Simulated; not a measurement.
# TiMoSe4: what a guessed cell relaxes into, part 3 of 3

Where does this trial cell of TiMoSe4 go when cell and atoms are let free?

DFT PBE, scalar-relativistic, plane waves, PAW. Earlier steps stand in the parts before.

### 4 Final relaxation

The end of the coarse run is made exact in the group found at a tolerance of 0.06 Å and reduced to its primitive cell.

input.yaml

```yaml
crystal:
  lattice:
    - [0.0, 3.9288027131, 3.9288027131]
    - [3.9288027131, 0.0, 3.9288027131]
    - [3.9288027131, 3.9288027131, 0.0]
  atoms:
    - { symbol: Ti, position: [0.75, 0.75, 0.75], spin: -1.37 }
    - { symbol: Mo, position: [0.0, 0.0, 0.0], spin: 2.54 }
    - { symbol: Se, position: [0.3749310637, 0.8752068088, 0.3749310637] }
    - { symbol: Se, position: [0.3749310637, 0.3749310637, 0.3749310637] }
    - { symbol: Se, position: [0.8752068088, 0.3749310637, 0.3749310637] }
    - { symbol: Se, position: [0.3749310637, 0.3749310637, 0.8752068088] }
basis:
  ecutwfc: 420
kpoints:
  mp_grid: { grid: [8, 8, 8] }
hamiltonian:
  xc: pbe
scf:
  occupations: { method: gaussian, width: 0.1 }
output:
  forces: true
  stress: true
  eigenvalues: true
  populations: true
  write_density: true
  write_potential: true
  elf: true
  volumetric_format: npy
magnetization:
  spin_polarized: true
relax:
  adjacent_minimum: "off"
  f_tol: 0.01
  max_steps: 80
  cell: { stress_tol: 0.05 }
```

Command:

```bash
dft run input.yaml --threads 1 --pin off --max-ram 2560MiB --backend cpu --events-out ev --progress --plain --runs-dir out
```

The log of the run:

```text
Warning: RAYON_NUM_THREADS=1 ignored (pool sized by the plan → 1); use --threads N
Engine: dft, x86_64-unknown-linux-gnu
Pseudopotentials: kind: paw
Pseudopotential: Ti, paw, valence charge 12, recommended cutoff 420 eV (normal), Ti.paw
Pseudopotential: Mo, paw, valence charge 14, recommended cutoff 420 eV (normal), Mo.paw
Pseudopotential: Se, paw, valence charge 16, recommended cutoff 420 eV (normal), Se.paw
Functional definition: PBE
  parameter kappa = 0.804
  parameter beta = 0.06672455060314922
  exchange = pbe_x(kappa = kappa, mu = beta*pi^2/3)
  correlation = pbe_c(beta = beta)
Crystal: 6 atoms, lattice volume = 121.286 Å³
Basis set: ecut = 420 eV, 2421 PW (Γ), exchange–correlation on 80×80×80 points (8 copies of the dense FFT grid, shifted against one another)
Bands: 57, of which v1, the nominal top of the filled ones, is band 45 counted from 1 (44 counted from 0)
Symmetry: 24 space group operations
Space group: F-43m (ITA 216), of the structure as read, at distance tolerance 4.9e-5 Å
Magnetic group: BNS 216.74 (UNI 1576), of the structure as read, at distance tolerance 4.9e-5 Å
k-points: 29 of 512 (time reversal used)
Non-local potential: Ti, projectors of the file, l = 0: 3, l = 1: 2, l = 2: 3, l = 3: 1
Non-local potential: Mo, projectors of the file, l = 0: 3, l = 1: 2, l = 2: 2, l = 3: 1
Non-local potential: Se, projectors of the file, l = 0: 2, l = 1: 2, l = 2: 3, l = 3: 1
PAW form: soft (Blöchl's): semilocal exchange-correlation on the pseudo side does not see the compensation charge
PAW one-centre angular grid: Ti, 590 points (default); XC on 64 Gauss nodes
PAW one-centre angular grid: Mo, 590 points (default); XC on 64 Gauss nodes
PAW one-centre angular grid: Se, 590 points (default); XC on 64 Gauss nodes
Initial density: superposition of atomic densities (chi_scale 0.1, normalization cell, long waves kept (reshape's long-wave potential 0.00 eV rms))
Starting moments: Σ|m| = 3.91 μB on 2 of 6 sites
Initial wavefunctions: pseudopotential atomic-orbital guess
Functional: x = pbe(κ = 0.804, μ = 0.2195149727645171), c = pbe(β = 0.06672455060314922)
SCF iter   1: F=—  HF=-29326.878336 eV  |F-HF|=—  |Δ(HF+E_count)|=         —  Δρ=4.42e-2 (↑3.44e-2 ↓4.42e-2)  dr2=1.73e1  dr2_m=7.85e-2  M=0.675 μB ∫|m|=3.944 μB  β_m=0.30  ethr=3.10e-3  ⟨swp⟩=6.3  Hψ=12154  notcnv=0  defer=2
Mixer restart at iter 1: flushing history
preconditioner: auto → Kerker (q_TF=auto, 2.596 Å⁻¹)  [metal: Δε(μ)=0.007 eV  Ē_g=7.276 eV  σ=0.100 eV  W_gap=0.04  n_scr=26 (ndim 8)  ℏωp=19.7 eV  f_vac=0.000  D(μ)=7.91/eV (n_scr^D=64)]
spin=Collinear: Kerker preconditioning applied to the charge; magnetization (m = ρ↑ − ρ↓) channel mixes plain (no charge-response kernel on spin).
SCF iter   2: F=—  HF=-29326.940118 eV  |F-HF|=—  |Δ(HF+E_count)|=   6.18e-2  Δρ=2.59e-2 (↑2.07e-2 ↓2.59e-2)  dr2=7.43e0  dr2_m=2.38e-2  M=0.647 μB ∫|m|=3.973 μB  β_m=0.51  ethr=3.10e-3  ⟨swp⟩=2.7  Hψ=5737  notcnv=0  defer=146
SCF iter   3: F=—  HF=-29325.801235 eV  |F-HF|=—  |Δ(HF+E_count)|=    1.14e0  Δρ=8.53e-3 (↑6.26e-3 ↓8.53e-3)  dr2=3.98e-1  dr2_m=7.82e-3  M=0.642 μB ∫|m|=4.026 μB  β_m=0.68  ethr=3.10e-3  ⟨swp⟩=2.8  Hψ=4863  notcnv=0  defer=129
SCF iter   4: F=—  HF=-29325.899754 eV  |F-HF|=—  |Δ(HF+E_count)|=   9.85e-2  Δρ=7.69e-3 (↑4.51e-3 ↓7.69e-3)  dr2=2.22e-1  dr2_m=1.01e-2  M=0.792 μB ∫|m|=4.010 μB  β_m=0.84  ethr=4.42e-4  ⟨swp⟩=2.3  Hψ=5353  notcnv=0  defer=121
SCF iter   5: F=—  HF=-29326.009908 eV  |F-HF|=—  |Δ(HF+E_count)|=         —  Δρ=4.03e-3 (↑4.03e-3 ↓3.96e-3)  dr2=1.06e-2  dr2_m=1.55e-2  M=1.104 μB ∫|m|=4.180 μB  β_m=0.84  ethr=2.47e-4  ⟨swp⟩=2.4  Hψ=6278  notcnv=0  defer=121
Mixer restart at iter 5: flushing history
SCF iter   6: F=—  HF=-29326.009377 eV  |F-HF|=—  |Δ(HF+E_count)|=   5.31e-4  Δρ=2.51e-3 (↑1.79e-3 ↓2.51e-3)  dr2=1.58e-3  dr2_m=4.38e-3  M=1.180 μB ∫|m|=4.286 μB  β_m=0.92  ethr=1.18e-5  ⟨swp⟩=2.3  Hψ=5472  notcnv=0  defer=110
SCF iter   7: F=—  HF=-29326.011835 eV  |F-HF|=—  |Δ(HF+E_count)|=   2.46e-3  Δρ=1.25e-3 (↑7.61e-4 ↓1.25e-3)  dr2=5.39e-4  dr2_m=9.20e-4  M=1.240 μB ∫|m|=4.346 μB  β_m=0.96  ethr=1.76e-6  ⟨swp⟩=2.0  Hψ=6243  notcnv=0  defer=111
SCF iter   8: F=—  HF=-29326.012655 eV  |F-HF|=—  |Δ(HF+E_count)|=   8.21e-4  Δρ=5.00e-4 (↑3.09e-4 ↓5.00e-4)  dr2=2.54e-4  dr2_m=1.25e-4  M=1.291 μB ∫|m|=4.393 μB  β_m=0.95  ethr=5.99e-7  ⟨swp⟩=2.0  Hψ=5932  notcnv=0  defer=112
SCF iter   9: F=—  HF=-29326.012764 eV  |F-HF|=—  |Δ(HF+E_count)|=   1.08e-4  Δρ=2.44e-4 (↑1.66e-4 ↓2.44e-4)  dr2=1.62e-4  dr2_m=2.43e-5  M=1.314 μB ∫|m|=4.405 μB  β_m=0.98  ethr=2.82e-7  ⟨swp⟩=2.0  Hψ=5909  notcnv=0  defer=112
SCF iter  10: F=—  HF=-29326.012827 eV  |F-HF|=—  |Δ(HF+E_count)|=   6.28e-5  Δρ=1.62e-4 (↑4.75e-5 ↓1.62e-4)  dr2=6.29e-5  dr2_m=7.39e-6  M=1.320 μB ∫|m|=4.408 μB  β_m=0.99  ethr=1.80e-7  ⟨swp⟩=2.0  Hψ=5801  notcnv=0  defer=112
SCF iter  11: F=—  HF=-29326.012821 eV  |F-HF|=—  |Δ(HF+E_count)|=   5.99e-6  Δρ=1.41e-4 (↑3.22e-5 ↓1.41e-4)  dr2=4.00e-5  dr2_m=5.09e-6  M=1.318 μB ∫|m|=4.410 μB  β_m=0.99  ethr=6.99e-8  ⟨swp⟩=2.0  Hψ=5897  notcnv=0  defer=112
SCF iter  12: F=—  HF=-29326.012827 eV  |F-HF|=—  |Δ(HF+E_count)|=   6.11e-6  Δρ=6.91e-5 (↑1.92e-5 ↓6.91e-5)  dr2=1.07e-5  dr2_m=1.34e-6  M=1.320 μB ∫|m|=4.410 μB  β_m=1.00  ethr=4.44e-8  ⟨swp⟩=2.0  Hψ=4190  notcnv=0  defer=112
SCF iter  13: F=—  HF=-29326.012827 eV  |F-HF|=—  |Δ(HF+E_count)|=   6.28e-7  Δρ=1.44e-5 (↑1.80e-6 ↓1.44e-5)  dr2=3.93e-7  dr2_m=5.88e-8  M=1.321 μB ∫|m|=4.410 μB  β_m=0.96  ethr=1.19e-8  ⟨swp⟩=2.0  Hψ=4544  notcnv=0  defer=112
SCF iter  14: F=—  HF=-29326.012827 eV  |F-HF|=—  |Δ(HF+E_count)|=   4.49e-8  Δρ=1.97e-6 (↑5.40e-7 ↓1.97e-6)  dr2=6.21e-9  dr2_m=1.30e-9  M=1.322 μB ∫|m|=4.410 μB  β_m=0.98  ethr=4.37e-10  ⟨swp⟩=2.0  Hψ=5871  notcnv=0  defer=112
SCF iter  15: F=-29326.012827 eV  HF=-29326.012827 eV  |F-HF|=6.91e-11  |Δ(HF+E_count)|=  9.82e-11  Δρ=1.68e-7 (↑1.68e-7 ↓1.36e-7)  dr2=1.10e-10  dr2_m=1.28e-11  M=1.322 μB ∫|m|=4.410 μB  ethr=6.90e-12  ⟨swp⟩=9.7  Hψ=19923  notcnv=0
SCF 1 converged in 15 iterations: F = -29326.012827 eV  dr2 = 1.10e-10
relax step   1: F+E_penalty+E_count = -29326.01282739 eV  Δ(F+E_penalty+E_count) = +0.000e0 eV  max|allowed force component| = 2.181e-2 eV/Å  Δτ_max = 0.0000 Å  P = +0.047 GPa  Ω = 121.286 Å³  (15 SCF iters, dr2 threshold 1.00e-7 eV, accepted)
[... 16 lines left out ...]
relax step   2: F+E_penalty+E_count = -29326.01287902 eV  Δ(F+E_penalty+E_count) = -5.163e-5 eV  max|allowed force component| = 1.737e-2 eV/Å  Δτ_max = 0.0032 Å  P = -0.001 GPa  Ω = 121.398 Å³  energy of the carried Pulay correction = -1.218e-5 eV  (8 SCF iters, dr2 threshold 2.97e-8 eV, accepted)
[... 11 lines left out ...]
relax step   3: F+E_penalty+E_count = -29326.01296523 eV  Δ(F+E_penalty+E_count) = -8.621e-5 eV  max|allowed force component| = 2.041e-4 eV/Å  Δτ_max = 0.0014 Å  P = +0.005 GPa  Ω = 121.385 Å³  energy of the carried Pulay correction = -1.071e-5 eV  (7 SCF iters, dr2 threshold 1.89e-8 eV, accepted)
[... 13 lines left out ...]
relax step   4: F+E_penalty+E_count = -29326.01297098 eV  Δ(F+E_penalty+E_count) = -5.747e-6 eV  max|allowed force component| = 2.055e-4 eV/Å  Δτ_max = 0.0000 Å  P = +0.005 GPa  Ω = 121.385 Å³  stress off target by 5.37e-3 GPa  SCF on the basis re-selected at this cell (its energy is not comparable with the rows above)  (8 SCF iters)
basis re-selected at this cell: Δ(F+E_penalty+E_count) = -5.747e-6 eV, ΔP = +0.000 GPa vs the last step (what re-selecting the basis moved, of the pressure what is left beyond the Pulay correction that the steps carried, after the strain that the cell walked since its last selection, with what the two solves' SCF thresholds leave and, on support functions, any second-order correction that the steps lacked; it is no measure of the basis error at this ecutwfc). This SCF's stress stands 5.37e-3 GPa from its target on what of the cell is left free (relax.cell.stress_tol is 5.00e-2 GPa) and its largest allowed force component is 2.06e-4 eV/Å (relax.f_tol is 1.00e-2 eV/Å): within both
SCF converged after 8 iterations
Magnetization: 1.3243 μB (45.6621 up, 44.3379 down)
Absolute magnetization: 4.4213 μB (∫|ρ↑−ρ↓|, with the PAW one-centre terms)
Spin contamination: 1.3865 ħ² per cell (⟨S²⟩ above its minimum at these occupations)
Per-site moments (μB) at R_I (Å): [(-1.3382513921234374, 1.3443154548115885), (2.571586126634498, 1.3439258857619), (-0.005928217729446549, 1.144442332511254), (-0.005928217729446343, 1.1444423325112543), (-0.005928217729446584, 1.144442332511254), (-0.005928217729446873, 1.1444423325112547)]
Free energy (F): -29326.012971 eV
Harris-Foulkes:  -29326.012971 eV  (|F-HF|=2.91e-11)
Internal energy: -29325.977529 eV  (E = F + TS)
E sigma→0 (E₀):  -29325.995250 eV
Entropy (-TS):   -0.035442 eV (-5.907 meV/atom)
Fermi energy:    12.792976 eV
--- Per-component energies (eV) ---
  E_band       = -1653.613887
  E_kinetic    = 1180.098525
  E_local      = -10648.911736  (includes V_loc(G=0)·N_el)
  E_nonlocal   = -2216.215263
  E_hartree    = 5109.945782
  E_xc         = -693.614951
  E_vxc        = -738.055637  (∫ρ·V_xc dr)
  E_paw        = -11900.527743  (= ΣΔE_a)
  E_vpaw       = 549.580807  (= ΣTr[D̂ρ^β])
  E_aug_tail   = -0.002154  (compensation charges beyond the density's cutoff)
  E_ewald      = -10156.749988
  E_smearing   = -0.035442  (= −TS)
  E_closure    = -0.000000  (closes the sum)
  Σ components = -29326.012971   (vs F -29326.012971, Δ=0.00e0)
--- Forces (eV/Å), atoms counted from 1 ---
  atom   1  Ti     0.00000000    -0.00000000    -0.00000000
  atom   2  Mo    -0.00000000     0.00000000     0.00000000
  atom   3  Se    -0.00020553     0.00020553    -0.00020553
  atom   4  Se     0.00020553     0.00020553     0.00020553
  atom   5  Se     0.00020553    -0.00020553    -0.00020553
  atom   6  Se    -0.00020553    -0.00020553     0.00020553
  max |Σ_I F_I| component: 3.33e-17 eV/Å
--- Stress (GPa, compression-positive) ---
        0.005374       0.000000       0.000000
        0.000000       0.005374      -0.000000
        0.000000      -0.000000       0.005374
  P = ⅓ Tr σ = 0.0054 GPa (0.054 kbar)
--- Band table (eV; the first three rows and the last of 58) ---
  k-point 0 ↑: bands = ["-48.8132", "-44.1055", "-36.2684", "-36.2499", "-36.2499", "-36.2499", "-36.2408", "-36.2408", "-36.2295", "-36.2295", "-36.2295", "-36.2117", "-36.2117", "-36.2117", "-36.1721", "-36.1721", "-36.1721", "-36.1687", "-36.1687", "-36.1636", "-36.1636", "-36.1636", "-22.9854", "-22.9854", "-22.9854", "-20.3651", "-20.3651", "-20.3651", "-4.1512", "0.0673", "0.0673", "0.0673", "3.8756", "6.3090", "6.3090", "6.3090", "7.4715", "7.4715", "10.9143", "11.8330", "11.8330", "11.8330", "12.7982", "12.7982", "13.8853", "13.8853", "13.8853", "14.2008", "14.2008", "14.2008", "14.5120", "14.5120", "15.0686", "15.0686", "15.0686", "15.5047", "15.5047"]
[... 3 lines left out ...]
--- Relaxed structure (3 steps of the walk, 3 accepted, 1 SCFs on fresh bases) ---
  F+E_penalty+E_count = -29326.01297098 eV   max|allowed force component| = 2.055e-4 eV/Å   (the final SCF, on the basis selected at the relaxed cell)
  cell:  # Å, volume = 121.3846 Å³
    - [2.2674405546385377e-33, 3.9298666123517774, 3.9298666123517774]
    - [3.9298666123517774, -7.209951426547259e-33, 3.9298666123517774]
    - [3.9298666123517774, 3.9298666123517774, -9.171669659212061e-33]
  atoms:
    - { symbol: Ti, position: [0.75, 0.75, 0.75] }
    - { symbol: Mo, position: [1.1583220674548398e-17, 1.155562442572505e-17, 1.1560223800528937e-17] }
    - { symbol: Se, position: [0.37480074043382555, 0.8755977786985236, 0.3748007404338256] }
    - { symbol: Se, position: [0.37480074043382555, 0.37480074043382555, 0.37480074043382555] }
    - { symbol: Se, position: [0.8755977786985236, 0.37480074043382555, 0.3748007404338256] }
    - { symbol: Se, position: [0.37480074043382555, 0.37480074043382555, 0.8755977786985236] }
--- Löwdin populations: 6 sites ---
  site symbol       q [e]    m [muB]
     0     Ti     11.4073    -1.5695
     1     Mo     13.8892     2.9309
     2     Se     16.0459    -0.0041
     3     Se     16.0459    -0.0041
     4     Se     16.0459    -0.0041
     5     Se     16.0459    -0.0041
  spilling = 0.005776 (of n_electrons = 90.000000)
```

Run time: 3.4 min. Hardware: 1 thread of Intel Xeon Platinum 8259CL at 2.50GHz (Skylake/Cascade Lake), shared host; peak memory 0.66 GiB.

Step by step:

| step | energy from step 1 (eV/cell) | largest force component (eV/Å) | pressure (GPa) | volume (Å³) |
| --- | --- | --- | --- | --- |
| 1 | 0.0000 | 0.0218 | 0.05 | 121.29 |
| 2 | -0.0001 | 0.0174 | 0.00 | 121.40 |
| 3 | -0.0001 | 0.0002 | 0.01 | 121.38 |
| 4 | -0.0001 | 0.0002 | 0.01 | 121.38 |

Step 1 is the start. Step 4 repeats the geometry before it on a plane-wave basis chosen anew for that cell, so its energy need not be comparable with the rows above.

Lengths and angles in the start's conventional setting:

|  | before | after | change |
| --- | --- | --- | --- |
| a (Å) | 7.858 | 7.860 | 0.0 % |
| b (Å) | 7.858 | 7.860 | 0.0 % |
| c (Å) | 7.858 | 7.860 | 0.0 % |
| volume (Å³/atom) | 20.21 | 20.23 | +0.1 % |
| shortest distance (Å) | 2.777 | 2.774 | -0.1 % |
| space group (0.01 Å) | F-43m | F-43m | same |

The run keeps the 24 symmetry operations of the start, so it could not have lowered the symmetry.

Site by site:

| atom | moment in the atom's sphere (μB) | Löwdin electrons |
| --- | --- | --- |
| Ti1 | -1.34 | 11.41 |
| Mo2 | 2.57 | 13.89 |
| Se3 | -0.01 | 16.05 |
| Se4 | -0.01 | 16.05 |
| Se5 | -0.01 | 16.05 |
| Se6 | -0.01 | 16.05 |

The Löwdin counts miss 0.52 of the 90 electrons, which the atomic orbitals do not span, so they are no charges.

The maps below are laid out on this run's own conventional cell (a, b, c = 7.860, 7.860, 7.860 Å).

Density in a lattice plane of the grid's cell (edges 7.86 and 7.86 Å, at 0.125 of the third edge), which holds Se.

Values in e/Å³, 12 rows by 12 columns:
```
0.29 0.17 0.13 0.47 8.29 8.19 0.47 0.15 0.12 0.10 0.12 0.20
0.12 0.13 0.15 0.48 8.41 8.29 0.47 0.12 0.11 0.16 0.14 0.12
0.19 0.47 0.48 0.30 0.48 0.47 0.19 0.10 0.16 0.29 0.16 0.10
0.47 8.29 8.41 0.48 0.15 0.13 0.12 0.12 0.15 0.16 0.11 0.12
0.47 8.19 8.29 0.47 0.13 0.17 0.29 0.20 0.12 0.10 0.12 0.15
0.30 0.47 0.47 0.19 0.12 0.29 0.63 0.29 0.12 0.19 0.47 0.47
0.47 0.15 0.12 0.10 0.12 0.20 0.29 0.17 0.13 0.47 8.29 8.19
0.47 0.12 0.11 0.16 0.14 0.12 0.12 0.13 0.15 0.48 8.41 8.29
0.19 0.10 0.16 0.29 0.16 0.10 0.19 0.47 0.48 0.30 0.48 0.47
0.12 0.12 0.15 0.16 0.11 0.12 0.47 8.29 8.41 0.48 0.15 0.13
0.29 0.20 0.12 0.10 0.12 0.15 0.47 8.19 8.29 0.47 0.13 0.17
0.63 0.29 0.12 0.19 0.47 0.47 0.30 0.47 0.47 0.19 0.12 0.29
```
Columns run along the first of these edges and rows up along the second, over one cell in 12 and 12 even steps from the bottom left corner. Atoms in the plane (fractional): Se at (0.37, 0.87), Se at (0.87, 0.37), Se at (0.13, 0.63), Se at (0.63, 0.13).

ELF in the same plane.

Ten even steps from ' ' (0.07) to '@' (0.78):
```
::::..  ..--%%@@@@%%@@@@++::::--==--::::--::::::
....    ..==@@@@++::++@@%%==..      ..::++++--::
..      ..--%%@@++::++@@@@++..        ..==**++::
..::----::::++@@@@%%@@@@%%==..          ..::--::
++##%%%%##++--++##%%%%##++::..              ..::
%%@@@@%%@@@@++::::----::..::--::..          ..==
@@@@++::++@@%%--..      ..::++**==..        ..++
%%@@++::++@@@@==..    ....::--++++::..      ..==
++@@@@%%@@@@%%--..  ..::::::::::--::::--==--::::
--++##@@@@##++::......------......::++##@@@@##++
++::::--==--::::--::::::::::..  ..--%%@@@@%%@@@@
%%==..      ..::++++--::....    ..==@@@@++::++@@
@@++..        ..==**++::..      ..--%%@@++::++@@
%%==..          ..::--::..::----::::++@@@@%%@@@@
++::..              ..::++##%%%%##++--++##%%%%##
..::--::..          ..==%%@@@@%%@@@@++::::----::
..::++**==..        ..++@@@@++::++@@%%--..      
..::--++++::..      ..==%%@@++::++@@@@==..    ..
::::::::--::::--==--::::++@@@@%%@@@@%%--..  ..::
----......::++##@@@@##++--++##@@@@##++::......--
```
Columns run along the first of these edges and rows up along the second, over one cell in 24 and 20 even steps from the bottom left corner. Atoms in the plane (fractional): Se at (0.37, 0.87), Se at (0.87, 0.37), Se at (0.13, 0.63), Se at (0.63, 0.13).

Both are smooth fields of the valence electrons: close to the nuclei they are not physical.

Spin density (up less down) in a lattice plane of the grid's cell (edges 7.86 and 7.86 Å, at 0.125 of the third edge), which holds Se.

Ten even steps from ' ' (-0.05 e/Å³) to '@' (0.25 e/Å³):
```
##**==--::..............................::--==**
==----::::................................::--==
::::::::..........................        ..::::
::::............................            ....
..............................              ....
......................::::....            ......
..................::::::::::::..        ........
................::::----==----::................
................::--==**##**==--::..............
................::--++%%@@%%++--::..............
................::--==**##**==--::..............
..................::--====----::::..............
..........        ..::::::::::::................
........            ....::::....................
......              ............................
::....            ............................::
::::::..        ..........................::::::
==----::................................::::----
##**==--::..............................::--==**
@@%%++--::..............................::--++%%
```
Columns run along the first of these edges and rows up along the second, over one cell in 24 and 20 even steps from the bottom left corner. Atoms in the plane (fractional): Se at (0.37, 0.87), Se at (0.87, 0.37), Se at (0.13, 0.63), Se at (0.63, 0.13).

Outside the cores ELF peaks at 0.80 beside Se, off the lines to its neighbours, 0.8 Å from Se; 0.53 between the atoms, 1.7 Å from Mo.

### 5 What came out

The summary covers parts 1 to 3. Changes of volume or cell count from the first structure of part 1.

```
                              quantity                                                                      value
symmetry at the end (tolerance 0.05 Å)                                                space group F-43m (No. 216)
                     conventional cell  a = 7.860 Å, b = 7.860 Å, c = 7.860 Å, α = 90.00°, β = 90.00°, γ = 90.00°
                                volume                                                              20.23 Å³/atom
              energy over the elements                                                              +1.00 eV/atom
                       gap on the mesh                                                               none (metal)
                          total moment                                                               1.32 μB/cell
```

What this shows: The space group F-43m (No. 216) is kept, and the volume per atom shrinks by 27.8 % from the first guess. The formation energy is positive, so the separate elements lie lower. No finished test with a distortion of lower symmetry is shown, so the end may be a saddle point. Other magnetic orders were not searched.
